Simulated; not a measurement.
# VN: response to strain

Aim: deform VN (equal xy, yz and zx engineering shear strains of +1 %) and compute stress, forces and field gradients with LAPW, PAW and all-electron datasets made for the crystal.

Program: an electronic-structure code. Level of theory: DFT PBE, scalar-relativistic. These are calculated values, not measurements.

### 1 The system as given

Symmetry: Fm-3m, No. 225, cubic system. The conventional cell has a = 4.128 Å, b = 4.128 Å, c = 4.128 Å, α = 90.00°, β = 90.00°, γ = 90.00°. Around V (site symmetry m-3m) lie 6 N at 2.06 Å. N (site symmetry m-3m) is surrounded by 6 V at 2.06 Å.

Coordinates:

```cif
data_structure
_symmetry_space_group_name_H-M 'Fm-3m'
_symmetry_Int_Tables_number 225
_cell_length_a 4.1280
_cell_length_b 4.1280
_cell_length_c 4.1280
_cell_angle_alpha 90.000
_cell_angle_beta 90.000
_cell_angle_gamma 90.000
_cell_volume 70.34
loop_
_atom_site_label
_atom_site_type_symbol
_atom_site_symmetry_multiplicity
_atom_site_Wyckoff_symbol
_atom_site_fract_x
_atom_site_fract_y
_atom_site_fract_z
_atom_site_occupancy
V1 V 4 a 0.00000 0.00000 0.00000 1
N1 N 4 b 0.50000 0.00000 0.00000 1
```

The file gives the conventional cell by its symmetry; the runs use the cell typed in the input.

Atoms are numbered in the order of the input: V1, N2.

### 2 After the deformation

Space group Fm-3m before, R-3m after.

### 3 Full-potential LAPW

Contents of input.yaml:

```yaml
crystal:
  lattice:
    - [0.02064, 2.07432, 2.07432]
    - [2.07432, 0.02064, 2.07432]
    - [2.07432, 2.07432, 0.02064]
  atoms:
    - { symbol: V, position: [0.0, 0.0, 0.0], spin: 1.5 }
    - { symbol: "N", position: [0.5, 0.5, 0.5] }
magnetization:
  spin_polarized: true
kpoints:
  mp_grid: { grid: [14, 14, 14] }
  band_path:
    path:
      - [0.0, 0.0, 0.0]
      - [0.5, 0.5, 0.5]
      - [0.247543133, 0.5, 0.752456867]
      - [-0.247543133, 0.247543133, 0.5]
      - [0.0, 0.0, 0.5]
      - [0.0, 0.0, 0.0]
      - [-0.3737715665, 0.0, 0.3737715665]
      - [0.0, 0.3737715665, 0.6262284335]
      - [0.0, 0.5, 0.5]
    npoints: 5
scf:
  occupations: { method: fermi_dirac, width: 0.08 }
hamiltonian:
  xc: pbe
  pseudopotentials: { kind: all_electron, lapw: { basis_error: 0.001 } }
output:
  forces: true
  stress: true
  eigenvalues: true
```

Run with:

```console
$ dft run input.yaml --threads 1 --pin off --max-ram 3072MiB --backend cpu --events-out ev --progress --plain --runs-dir out
```

### 4 PAW on the default files

Contents of input.yaml:

```yaml
crystal:
  lattice:
    - [0.02064, 2.07432, 2.07432]
    - [2.07432, 0.02064, 2.07432]
    - [2.07432, 2.07432, 0.02064]
  atoms:
    - { symbol: V, position: [0.0, 0.0, 0.0], spin: 1.5 }
    - { symbol: "N", position: [0.5, 0.5, 0.5] }
magnetization:
  spin_polarized: true
kpoints:
  mp_grid: { grid: [14, 14, 14] }
scf:
  occupations: { method: fermi_dirac, width: 0.08 }
hamiltonian:
  xc: pbe
  pseudopotentials: { kind: paw }
output:
  forces: true
  stress: true
  eigenvalues: true
  efg: { contact_densities: true }
```

### 5 Datasets made for this crystal

Changes to input.yaml since step 4:

```diff
@@ -16,3 +16,3 @@
   xc: pbe
-  pseudopotentials: { kind: paw }
+  pseudopotentials: { kind: all_electron, datasets: crystal }
 output:
```

(Steps that only read results are left out.)

What does the calculation give? Wanted: pressure; largest shear or deviatoric stress.

**Answer**, as computed:

| quantity | value |
| --- | --- |
| pressure | LAPW -2.40, PAW -2.31, crystal datasets -2.40 GPa |
| largest shear or deviatoric stress (LAPW) | 1.14 GPa |

What this shows: The largest part of the stress beyond the pressure is 1.14 GPa in size; the atoms are carried along and not relaxed. No run of the undeformed cell stands beside it, so the pressure holds what the given cell had before the change. PAW: stress within 0.09 GPa of LAPW. Crystal datasets: stress within 0.01 GPa of LAPW.

Time and hardware: 3 timed runs behind this (inputs of 2 atoms) took 16 s to 1.9 min of wall time each, on one thread of Arm Neoverse V1. The hosts were shared, so the times are rough. The program was a development build.
